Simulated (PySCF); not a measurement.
# C₂H₇BN₂: core binding energies at several levels of theory, part 2 of 3

PySCF 2.14.0. Atoms count from 0.

**6. Core-electron binding energies: PBE, X2C**

Job settings and geometry (Å):

```
{"job": {"kind": "xps", "xc": "PBE"}, "charge": 0, "multiplicity": 1}
C      1.998298     0.165511    -0.080970
C      0.835636     0.546101     0.461828
B     -0.573274    -0.033620     0.054300
N     -1.718812     0.780850     0.237287
N     -0.665250    -1.336951    -0.493020
H      2.961073     0.600450     0.209328
H      2.038695    -0.601673    -0.863772
H      0.876842     1.340787     1.220654
H     -1.650273     1.736067     0.555414
H     -2.658268     0.505243    -0.010911
H      0.122362    -1.967605    -0.495826
H     -1.527429    -1.763093    -0.801002
```

With the program's defaults for keys left out, this is: delta-SCF UKS PBE, pcX-2 on the ionised atom, pcseg-1 elsewhere, spin-free X2C.

Log:

```text
ground state, core basis on atom 0 (C), 136 functions
  cycle   1  E = -214.52637165  |g| = 6.64e-01
  cycle   2  E = -214.35917488  |g| = 1.06e+00
  cycle   3  E = -214.63287288  |g| = 1.35e-01
  cycle   4  E = -214.63725493  |g| = 5.52e-02
  cycle   5  E = -214.63792461  |g| = 2.30e-02
  cycle   6  E = -214.63805722  |g| = 3.87e-03
  cycle   7  E = -214.63806215  |g| = 1.10e-03
  cycle   8  E = -214.63806194  |g| = 4.55e-04
  E(ground) = -214.63848015 Eh
hole in C 1s of atom 0
  cycle   1  E = -203.44296743  |g| = 1.52e+00
  cycle   2  E = -201.29250994  |g| = 2.32e+00
  cycle   3  E = -203.64521398  |g| = 8.54e-01
  cycle   4  E = -203.92975109  |g| = 4.27e-01
  cycle   5  E = -203.99267202  |g| = 1.97e-01
  cycle   6  E = -204.00492184  |g| = 1.16e-01
  cycle   7  E = -204.01168981  |g| = 3.94e-02
  cycle   8  E = -204.01250541  |g| = 7.44e-03
  cycle   9  E = -204.01253179  |g| = 3.26e-03
  cycle  10  E = -204.01253830  |g| = 6.23e-04
  cycle  11  E = -204.01253852  |g| = 3.83e-04
  E(ion) = -204.01292780 Eh   <S^2> = 0.7705   hole on atom = 1.000   binding energy = 289.136 eV
ground state, core basis on atom 1 (C), 136 functions
  cycle   1  E = -214.63775380  |g| = 7.33e-02
  cycle   2  E = -214.63725070  |g| = 4.68e-02
  cycle   3  E = -214.63651766  |g| = 6.93e-02
  cycle   4  E = -214.63783613  |g| = 5.28e-03
  cycle   5  E = -214.63784363  |g| = 5.19e-04
  cycle   6  E = -214.63784408  |g| = 2.69e-04
  E(ground) = -214.63827251 Eh
hole in C 1s of atom 1
  cycle   1  E = -203.45784510  |g| = 1.52e+00
  cycle   2  E = -201.11873101  |g| = 2.38e+00
  cycle   3  E = -203.54751310  |g| = 9.41e-01
  cycle   4  E = -203.93806166  |g| = 4.32e-01
  cycle   5  E = -203.99952880  |g| = 2.04e-01
  cycle   6  E = -204.01553670  |g| = 1.02e-01
  cycle   7  E = -204.02077449  |g| = 4.10e-02
  cycle   8  E = -204.02162026  |g| = 8.27e-03
  cycle   9  E = -204.02166303  |g| = 2.75e-03
  cycle  10  E = -204.02167053  |g| = 1.13e-03
  cycle  11  E = -204.02167207  |g| = 5.71e-04
  cycle  12  E = -204.02167274  |g| = 1.59e-04
  E(ion) = -204.02204786 Eh   <S^2> = 0.7752   hole on atom = 1.000   binding energy = 288.882 eV
ground state, core basis on atom 2 (B), 136 functions
  cycle   1  E = -214.63475512  |g| = 5.63e-02
  cycle   2  E = -214.63468298  |g| = 2.14e-02
  cycle   3  E = -214.63440486  |g| = 3.79e-02
  cycle   4  E = -214.63478872  |g| = 7.11e-03
  cycle   5  E = -214.63480247  |g| = 4.32e-04
  E(ground) = -214.63492931 Eh
hole in B 1s of atom 2
  cycle   1  E = -207.07564453  |g| = 1.19e+00
  cycle   2  E = -206.04652526  |g| = 1.78e+00
  cycle   3  E = -207.37365991  |g| = 4.48e-01
  cycle   4  E = -207.42037026  |g| = 3.32e-01
  cycle   5  E = -207.47910335  |g| = 1.21e-01
  cycle   6  E = -207.48578370  |g| = 4.43e-02
  cycle   7  E = -207.48647290  |g| = 2.43e-02
  cycle   8  E = -207.48676218  |g| = 3.78e-03
  cycle   9  E = -207.48676834  |g| = 1.37e-03
  cycle  10  E = -207.48676903  |g| = 6.40e-04
  cycle  11  E = -207.48676934  |g| = 1.22e-04
  E(ion) = -207.48686323 Eh   <S^2> = 0.7644   hole on atom = 1.000   binding energy = 194.509 eV
ground state, core basis on atom 3 (N), 136 functions
  cycle   1  E = -214.64932529  |g| = 9.09e-02
  cycle   2  E = -214.64912310  |g| = 3.41e-02
  cycle   3  E = -214.64851821  |g| = 6.02e-02
  cycle   4  E = -214.64938659  |g| = 8.52e-03
  cycle   5  E = -214.64940543  |g| = 2.12e-03
  cycle   6  E = -214.64940617  |g| = 2.13e-04
  E(ground) = -214.64972270 Eh
hole in N 1s of atom 3
  cycle   1  E = -199.12453613  |g| = 1.88e+00
  cycle   2  E = -197.05373807  |g| = 2.59e+00
  cycle   3  E = -199.54465505  |g| = 7.17e-01
  cycle   4  E = -199.70985834  |g| = 4.60e-01
  cycle   5  E = -199.79073802  |g| = 2.18e-01
  cycle   6  E = -199.81183084  |g| = 7.34e-02
  cycle   7  E = -199.81437813  |g| = 2.81e-02
  cycle   8  E = -199.81476419  |g| = 7.55e-03
  cycle   9  E = -199.81479463  |g| = 1.73e-03
  cycle  10  E = -199.81479612  |g| = 5.01e-04
  cycle  11  E = -199.81479662  |g| = 1.06e-04
  E(ion) = -199.81510241 Eh   <S^2> = 0.7579   hole on atom = 1.000   binding energy = 403.671 eV
```

Wall time 26 s (1 thread of Arm Neoverse N1, shared host); peak memory 0.45 GiB.

Binding energies by hole, beside the orbital energy of the ground state; the difference holds orbital relaxation and, for a density functional, its self-interaction error:

| hole | stands for | environment | ΔSCF (eV) | −ε (eV) | ⟨S²⟩ |
| --- | --- | --- | --- | --- | --- |
| C1s on C0 | C0 | terminal =CH2 carbon | 289.14 | 268.7 | 0.770 |
| C1s on C1 | C1 | alkene CH | 288.88 | 268.3 | 0.775 |
| B1s on B2 | B2 | boron bonded to C, 2 N | 194.51 | 176.3 | 0.764 |
| N1s on N3 | N3, N4 | nitrogen bonded to B, 2 H | 403.67 | 380.0 | 0.758 |

Each hole run stands for the others of its class of like atoms.

**7. Core holes by ΔSCF: HF, X2C**

Settings changed since step 6:

```diff
@@ -1,2 +1,2 @@
-{"job": {"kind": "xps", "xc": "PBE"}, "charge": 0, "multiplicity": 1}
+{"job": {"kind": "xps", "xc": "HF"}, "charge": 0, "multiplicity": 1}
 C      1.998298     0.165511    -0.080970
```

With the program's defaults for keys left out, this is: delta-SCF UKS HF, pcX-2 on the ionised atom, pcseg-1 elsewhere, spin-free X2C.

Log:

```text
ground state, core basis on atom 0 (C), 136 functions
  cycle   1  E = -213.47499677  |g| = 3.96e-01
  cycle   2  E = -213.52697396  |g| = 1.17e-01
  cycle   3  E = -213.53115871  |g| = 5.30e-02
  cycle   4  E = -213.53191596  |g| = 6.78e-03
  cycle   5  E = -213.53193287  |g| = 1.80e-03
  cycle   6  E = -213.53193457  |g| = 7.48e-04
  cycle   7  E = -213.53193481  |g| = 2.16e-04
  E(ground) = -213.53193481 Eh
hole in C 1s of atom 0
  cycle   1  E = -202.30347582  |g| = 1.49e+00
  cycle   2  E = -202.62423558  |g| = 8.62e-01
  cycle   3  E = -202.86815135  |g| = 1.21e-01
  cycle   4  E = -202.87590041  |g| = 3.66e-02
  cycle   5  E = -202.87717455  |g| = 2.18e-02
  cycle   6  E = -202.87859009  |g| = 1.43e-02
  cycle   7  E = -202.87950495  |g| = 1.11e-02
  cycle   8  E = -202.88013571  |g| = 8.19e-03
  cycle   9  E = -202.88069677  |g| = 3.24e-03
  cycle  10  E = -202.88076915  |g| = 9.96e-04
  cycle  11  E = -202.88077188  |g| = 5.07e-04
  cycle  12  E = -202.88077231  |g| = 2.13e-04
  E(ion) = -202.88077231 Eh   <S^2> = 0.9246   hole on atom = 1.000   binding energy = 289.833 eV
ground state, core basis on atom 1 (C), 136 functions
  cycle   1  E = -213.53229452  |g| = 2.46e-02
  cycle   2  E = -213.53234175  |g| = 4.23e-03
  cycle   3  E = -213.53234574  |g| = 2.65e-03
  cycle   4  E = -213.53234736  |g| = 3.77e-04
  E(ground) = -213.53234736 Eh
hole in C 1s of atom 1
  cycle   1  E = -202.32774321  |g| = 1.49e+00
  cycle   2  E = -202.63893757  |g| = 8.64e-01
  cycle   3  E = -202.88614402  |g| = 1.31e-01
  cycle   4  E = -202.89439453  |g| = 3.62e-02
  cycle   5  E = -202.89559854  |g| = 2.15e-02
  cycle   6  E = -202.89702773  |g| = 1.57e-02
  cycle   7  E = -202.89825846  |g| = 1.28e-02
  cycle   8  E = -202.89933402  |g| = 9.98e-03
  cycle   9  E = -202.90029440  |g| = 4.21e-03
  cycle  10  E = -202.90039790  |g| = 1.27e-03
  cycle  11  E = -202.90040260  |g| = 5.45e-04
  cycle  12  E = -202.90040305  |g| = 2.24e-04
  E(ion) = -202.90040305 Eh   <S^2> = 0.9816   hole on atom = 1.000   binding energy = 289.310 eV
ground state, core basis on atom 2 (B), 136 functions
  cycle   1  E = -213.52714360  |g| = 2.68e-02
  cycle   2  E = -213.52726139  |g| = 5.03e-03
  cycle   3  E = -213.52726851  |g| = 1.83e-03
  cycle   4  E = -213.52726948  |g| = 3.82e-04
  E(ground) = -213.52726948 Eh
hole in B 1s of atom 2
  cycle   1  E = -205.94285463  |g| = 1.17e+00
  cycle   2  E = -206.21357371  |g| = 5.25e-01
  cycle   3  E = -206.32564704  |g| = 1.29e-01
  cycle   4  E = -206.33328105  |g| = 2.80e-02
  cycle   5  E = -206.33382328  |g| = 1.22e-02
  cycle   6  E = -206.33409261  |g| = 7.08e-03
  cycle   7  E = -206.33422960  |g| = 3.98e-03
  cycle   8  E = -206.33428050  |g| = 2.62e-03
  cycle   9  E = -206.33431600  |g| = 1.91e-03
  cycle  10  E = -206.33433361  |g| = 1.70e-03
  cycle  11  E = -206.33435039  |g| = 1.63e-03
  cycle  12  E = -206.33436836  |g| = 1.60e-03
  cycle  13  E = -206.33440960  |g| = 1.53e-03
  cycle  14  E = -206.33453969  |g| = 1.28e-03
  cycle  15  E = -206.33460395  |g| = 1.21e-03
  cycle  16  E = -206.33451405  |g| = 1.88e-03
  cycle  17  E = -206.33459925  |g| = 5.13e-04
  cycle  18  E = -206.33460538  |g| = 1.25e-04
  E(ion) = -206.33460538 Eh   <S^2> = 0.8360   hole on atom = 1.000   binding energy = 195.722 eV
ground state, core basis on atom 3 (N), 136 functions
  cycle   1  E = -213.54320656  |g| = 2.81e-02
  cycle   2  E = -213.54326882  |g| = 3.84e-03
  cycle   3  E = -213.54327237  |g| = 1.99e-03
  cycle   4  E = -213.54327326  |g| = 3.90e-04
  E(ground) = -213.54327326 Eh
hole in N 1s of atom 3
  cycle   1  E = -198.00533592  |g| = 1.84e+00
  cycle   2  E = -198.44486433  |g| = 9.65e-01
  cycle   3  E = -198.68594672  |g| = 1.01e-01
  cycle   4  E = -198.68963332  |g| = 2.37e-02
  cycle   5  E = -198.69008956  |g| = 1.40e-02
  cycle   6  E = -198.69034232  |g| = 5.70e-03
  cycle   7  E = -198.69039277  |g| = 1.85e-03
  cycle   8  E = -198.69039746  |g| = 7.14e-04
  cycle   9  E = -198.69039825  |g| = 3.06e-04
  E(ion) = -198.69039825 Eh   <S^2> = 0.7737   hole on atom = 1.000   binding energy = 404.167 eV
```

Wall time 23 s (1 thread of Arm Neoverse N1, shared host); peak memory 0.44 GiB.

Binding energies by hole, beside the orbital energy of the ground state; the difference holds orbital relaxation and, for a density functional, its self-interaction error:

| hole | stands for | environment | ΔSCF (eV) | −ε (eV) | ⟨S²⟩ |
| --- | --- | --- | --- | --- | --- |
| C1s on C0 | C0 | terminal =CH2 carbon | 289.83 (doubtful) | 305.5 | 0.925 |
| C1s on C1 | C1 | alkene CH | 289.31 (doubtful) | 304.9 | 0.982 |
| B1s on B2 | B2 | boron bonded to C, 2 N | 195.72 | 206.4 | 0.836 |
| N1s on N3 | N3, N4 | nitrogen bonded to B, 2 H | 404.17 | 422.8 | 0.774 |

Each hole run stands for the others of its class of like atoms.

Doubtful: the ion did not converge, its hole moved, or its ⟨S²⟩ is well above 0.75.

**8. Core-electron binding energies: SCAN, X2C**

Settings changed since step 7:

```diff
@@ -1,2 +1,2 @@
-{"job": {"kind": "xps", "xc": "HF"}, "charge": 0, "multiplicity": 1}
+{"job": {"kind": "xps", "basis": "pcX-1"}, "charge": 0, "multiplicity": 1}
 C      1.998298     0.165511    -0.080970
```

Method: delta-SCF UKS SCAN, pcX-1 on the ionised atom, pcseg-1 elsewhere, spin-free X2C.

Log:

```text
ground state, core basis on atom 0 (C), 115 functions
  cycle   1  E = -214.68578433  |g| = 6.53e-01
  cycle   2  E = -214.59685434  |g| = 8.79e-01
  cycle   3  E = -214.78548678  |g| = 1.20e-01
  cycle   4  E = -214.78922476  |g| = 3.96e-02
  cycle   5  E = -214.78954447  |g| = 1.72e-02
  cycle   6  E = -214.78961569  |g| = 4.29e-03
  cycle   7  E = -214.78962327  |g| = 9.19e-04
  cycle   8  E = -214.78962199  |g| = 6.36e-04
  cycle   9  E = -214.78962186  |g| = 1.10e-04
  E(ground) = -214.80238968 Eh
hole in C 1s of atom 0
  cycle   1  E = -203.55973895  |g| = 1.50e+00
  cycle   2  E = -201.79266041  |g| = 2.08e+00
  cycle   3  E = -203.80209274  |g| = 8.07e-01
  cycle   4  E = -204.07945586  |g| = 3.34e-01
  cycle   5  E = -204.11920681  |g| = 1.66e-01
  cycle   6  E = -204.13083987  |g| = 6.20e-02
  cycle   7  E = -204.13270625  |g| = 2.56e-02
  cycle   8  E = -204.13305300  |g| = 7.96e-03
  cycle   9  E = -204.13309823  |g| = 4.02e-03
  cycle  10  E = -204.13311348  |g| = 1.61e-03
  cycle  11  E = -204.13311746  |g| = 7.21e-04
  cycle  12  E = -204.13311927  |g| = 2.83e-04
  E(ion) = -204.14560862 Eh   <S^2> = 0.7888   hole on atom = 1.000   binding energy = 289.986 eV
ground state, core basis on atom 1 (C), 115 functions
  cycle   1  E = -214.78874952  |g| = 5.99e-02
  cycle   2  E = -214.78524522  |g| = 1.27e-01
  cycle   3  E = -214.78962614  |g| = 6.30e-03
  cycle   4  E = -214.78963502  |g| = 3.43e-03
  cycle   5  E = -214.78963862  |g| = 1.10e-03
  cycle   6  E = -214.78963872  |g| = 2.88e-04
  E(ground) = -214.80257406 Eh
hole in C 1s of atom 1
  cycle   1  E = -203.57633278  |g| = 1.50e+00
  cycle   2  E = -201.62834156  |g| = 2.13e+00
  cycle   3  E = -203.72074544  |g| = 8.84e-01
  cycle   4  E = -204.08777983  |g| = 3.51e-01
  cycle   5  E = -204.12897198  |g| = 1.69e-01
  cycle   6  E = -204.14226457  |g| = 6.22e-02
  cycle   7  E = -204.14431188  |g| = 1.92e-02
  cycle   8  E = -204.14449962  |g| = 9.67e-03
  cycle   9  E = -204.14458670  |g| = 4.12e-03
  cycle  10  E = -204.14463544  |g| = 2.73e-03
  cycle  11  E = -204.14465490  |g| = 1.96e-03
  cycle  12  E = -204.14466986  |g| = 1.08e-03
  cycle  13  E = -204.14467585  |g| = 4.97e-04
  E(ion) = -204.15668599 Eh   <S^2> = 0.8126   hole on atom = 1.000   binding energy = 289.689 eV
ground state, core basis on atom 2 (B), 115 functions
  cycle   1  E = -214.78855952  |g| = 3.90e-02
  cycle   2  E = -214.78763366  |g| = 6.61e-02
  cycle   3  E = -214.78881978  |g| = 1.12e-02
  cycle   4  E = -214.78885273  |g| = 4.87e-03
  cycle   5  E = -214.78885839  |g| = 7.05e-04
  cycle   6  E = -214.78885787  |g| = 3.10e-04
  E(ground) = -214.80235439 Eh
hole in B 1s of atom 2
  cycle   1  E = -207.20789214  |g| = 1.18e+00
  cycle   2  E = -206.48770616  |g| = 1.55e+00
  cycle   3  E = -207.50848877  |g| = 4.10e-01
  cycle   4  E = -207.56760270  |g| = 2.51e-01
  cycle   5  E = -207.60137804  |g| = 8.28e-02
  cycle   6  E = -207.60502309  |g| = 2.73e-02
  cycle   7  E = -207.60529439  |g| = 1.87e-02
  cycle   8  E = -207.60547791  |g| = 8.65e-03
  cycle   9  E = -207.60554334  |g| = 3.30e-03
  cycle  10  E = -207.60556703  |g| = 2.65e-03
  cycle  11  E = -207.60557829  |g| = 1.54e-03
  cycle  12  E = -207.60558444  |g| = 8.19e-04
  cycle  13  E = -207.60558810  |g| = 6.02e-04
  cycle  14  E = -207.60559236  |g| = 3.34e-04
  E(ion) = -207.62050979 Eh   <S^2> = 0.7873   hole on atom = 1.000   binding energy = 195.428 eV
ground state, core basis on atom 3 (N), 115 functions
  cycle   1  E = -214.78943918  |g| = 3.49e-02
  cycle   2  E = -214.78901411  |g| = 5.38e-02
  cycle   3  E = -214.78963127  |g| = 5.50e-03
  cycle   4  E = -214.78963486  |g| = 3.54e-03
  cycle   5  E = -214.78963771  |g| = 4.57e-04
  E(ground) = -214.80013045 Eh
hole in N 1s of atom 3
  cycle   1  E = -199.23779180  |g| = 1.85e+00
  cycle   2  E = -198.68122972  |g| = 1.97e+00
  cycle   3  E = -199.83848213  |g| = 4.43e-01
  cycle   4  E = -199.86017016  |g| = 3.35e-01
  cycle   5  E = -199.91941379  |g| = 7.15e-02
  cycle   6  E = -199.92181578  |g| = 3.68e-02
  cycle   7  E = -199.92247139  |g| = 9.15e-03
  cycle   8  E = -199.92250703  |g| = 4.85e-03
  cycle   9  E = -199.92252200  |g| = 8.54e-04
  cycle  10  E = -199.92252266  |g| = 4.15e-04
  E(ion) = -199.93353676 Eh   <S^2> = 0.7636   hole on atom = 1.000   binding energy = 404.541 eV
```

Wall time 34 s (1 thread of Arm Neoverse N1, shared host); peak memory 0.43 GiB.

Binding energies by hole, beside the orbital energy of the ground state; the difference holds orbital relaxation and, for a density functional, its self-interaction error:

| hole | stands for | environment | ΔSCF (eV) | −ε (eV) | ⟨S²⟩ |
| --- | --- | --- | --- | --- | --- |
| C1s on C0 | C0 | terminal =CH2 carbon | 289.99 | 273.2 | 0.789 |
| C1s on C1 | C1 | alkene CH | 289.69 | 272.8 | 0.813 |
| B1s on B2 | B2 | boron bonded to C, 2 N | 195.43 | 179.3 | 0.787 |
| N1s on N3 | N3, N4 | nitrogen bonded to B, 2 H | 404.54 | 385.0 | 0.764 |

Each hole run stands for the others of its class of like atoms.

**9. Core-electron binding energies: SCAN, X2C**

Settings changed since step 8:

```diff
@@ -1,2 +1,2 @@
-{"job": {"kind": "xps", "basis": "pcX-1"}, "charge": 0, "multiplicity": 1}
+{"job": {"kind": "xps", "basis": "def2-TZVP"}, "charge": 0, "multiplicity": 1}
 C      1.998298     0.165511    -0.080970
```

Method: delta-SCF UKS SCAN, def2-TZVP on the ionised atom, pcseg-1 elsewhere, spin-free X2C.

Log:

```text
ground state, core basis on atom 0 (C), 122 functions
  cycle   1  E = -214.70127222  |g| = 6.59e-01
  cycle   2  E = -214.60462965  |g| = 8.97e-01
  cycle   3  E = -214.80443783  |g| = 1.16e-01
  cycle   4  E = -214.80794760  |g| = 4.19e-02
  cycle   5  E = -214.80834157  |g| = 1.43e-02
  cycle   6  E = -214.80838801  |g| = 5.05e-03
  cycle   7  E = -214.80839611  |g| = 1.04e-03
  cycle   8  E = -214.80839428  |g| = 6.56e-04
  cycle   9  E = -214.80839602  |g| = 1.41e-04
  E(ground) = -214.82164540 Eh
hole in C 1s of atom 0
  cycle   1  E = -203.57693422  |g| = 1.46e+00
  cycle   2  E = -201.81917792  |g| = 1.95e+00
  cycle   3  E = -203.77040335  |g| = 8.44e-01
  cycle   4  E = -204.08010939  |g| = 3.32e-01
  cycle   5  E = -204.12171460  |g| = 1.73e-01
  cycle   6  E = -204.13519715  |g| = 5.98e-02
  cycle   7  E = -204.13705110  |g| = 2.27e-02
  cycle   8  E = -204.13729827  |g| = 9.77e-03
  cycle   9  E = -204.13736169  |g| = 4.27e-03
  cycle  10  E = -204.13738138  |g| = 1.88e-03
  cycle  11  E = -204.13738737  |g| = 9.16e-04
  cycle  12  E = -204.13738917  |g| = 3.50e-04
  E(ion) = -204.14999306 Eh   <S^2> = 0.7879   hole on atom = 1.000   binding energy = 290.390 eV
ground state, core basis on atom 1 (C), 122 functions
  cycle   1  E = -214.80795948  |g| = 3.27e-02
  cycle   2  E = -214.80682629  |g| = 7.22e-02
  cycle   3  E = -214.80825570  |g| = 3.58e-03
  cycle   4  E = -214.80825970  |g| = 2.29e-03
  cycle   5  E = -214.80826144  |g| = 7.26e-04
  cycle   6  E = -214.80826024  |g| = 2.45e-04
  E(ground) = -214.82161042 Eh
hole in C 1s of atom 1
  cycle   1  E = -203.59356045  |g| = 1.47e+00
  cycle   2  E = -201.66118963  |g| = 2.01e+00
  cycle   3  E = -203.68523368  |g| = 9.22e-01
  cycle   4  E = -204.08264599  |g| = 3.67e-01
  cycle   5  E = -204.13021556  |g| = 1.78e-01
  cycle   6  E = -204.14647513  |g| = 6.43e-02
  cycle   7  E = -204.14857606  |g| = 2.00e-02
  cycle   8  E = -204.14878180  |g| = 1.04e-02
  cycle   9  E = -204.14888028  |g| = 4.56e-03
  cycle  10  E = -204.14894854  |g| = 3.20e-03
  cycle  11  E = -204.14897548  |g| = 2.30e-03
  cycle  12  E = -204.14899432  |g| = 1.34e-03
  cycle  13  E = -204.14900303  |g| = 5.08e-04
  cycle  14  E = -204.14900402  |g| = 1.36e-04
  E(ion) = -204.16109364 Eh   <S^2> = 0.8156   hole on atom = 1.000   binding energy = 290.087 eV
ground state, core basis on atom 2 (B), 122 functions
  cycle   1  E = -214.80478705  |g| = 3.52e-02
  cycle   2  E = -214.80426917  |g| = 5.24e-02
  cycle   3  E = -214.80497751  |g| = 1.37e-02
  cycle   4  E = -214.80502556  |g| = 4.17e-03
  cycle   5  E = -214.80503051  |g| = 8.79e-04
  cycle   6  E = -214.80503053  |g| = 2.90e-04
  E(ground) = -214.81859188 Eh
hole in B 1s of atom 2
  cycle   1  E = -207.22215431  |g| = 1.16e+00
  cycle   2  E = -206.52387139  |g| = 1.46e+00
  cycle   3  E = -207.49490930  |g| = 4.48e-01
  cycle   4  E = -207.57484996  |g| = 2.47e-01
  cycle   5  E = -207.60721629  |g| = 7.79e-02
  cycle   6  E = -207.61049996  |g| = 2.76e-02
  cycle   7  E = -207.61083350  |g| = 1.51e-02
  cycle   8  E = -207.61096114  |g| = 6.75e-03
  cycle   9  E = -207.61101732  |g| = 3.06e-03
  cycle  10  E = -207.61103723  |g| = 2.64e-03
  cycle  11  E = -207.61104925  |g| = 1.45e-03
  cycle  12  E = -207.61105578  |g| = 7.72e-04
  cycle  13  E = -207.61105901  |g| = 5.61e-04
  cycle  14  E = -207.61106188  |g| = 3.30e-04
  E(ion) = -207.62670722 Eh   <S^2> = 0.7813   hole on atom = 1.000   binding energy = 195.701 eV
ground state, core basis on atom 3 (N), 122 functions
  cycle   1  E = -214.81934032  |g| = 1.46e-02
  cycle   2  E = -214.81930608  |g| = 1.72e-02
  cycle   3  E = -214.81936569  |g| = 4.35e-03
  cycle   4  E = -214.81936908  |g| = 1.42e-03
  cycle   5  E = -214.81936940  |g| = 1.76e-04
  E(ground) = -214.83045249 Eh
hole in N 1s of atom 3
  cycle   1  E = -199.26289232  |g| = 1.80e+00
  cycle   2  E = -198.72465252  |g| = 1.81e+00
  cycle   3  E = -199.82581669  |g| = 4.92e-01
  cycle   4  E = -199.87182620  |g| = 3.37e-01
  cycle   5  E = -199.93125498  |g| = 7.39e-02
  cycle   6  E = -199.93397379  |g| = 3.37e-02
  cycle   7  E = -199.93451176  |g| = 9.24e-03
  cycle   8  E = -199.93454435  |g| = 5.39e-03
  cycle   9  E = -199.93456357  |g| = 8.99e-04
  cycle  10  E = -199.93456425  |g| = 4.38e-04
  E(ion) = -199.94566381 Eh   <S^2> = 0.7633   hole on atom = 1.000   binding energy = 405.036 eV
```

Run time: 39 s. Hardware: 1 thread of Arm Neoverse N1, shared host; peak memory 0.43 GiB.

The holes in one table. −ε is the ground-state orbital energy:

| hole | stands for | environment | ΔSCF (eV) | −ε (eV) | ⟨S²⟩ |
| --- | --- | --- | --- | --- | --- |
| C1s on C0 | C0 | terminal =CH2 carbon | 290.39 | 273.2 | 0.788 |
| C1s on C1 | C1 | alkene CH | 290.09 | 272.8 | 0.816 |
| B1s on B2 | B2 | boron bonded to C, 2 N | 195.70 | 179.4 | 0.781 |
| N1s on N3 | N3, N4 | nitrogen bonded to B, 2 H | 405.04 | 385.1 | 0.763 |

Each hole run stands for the others of its class of like atoms.

(Continued in part 3 of 3.)
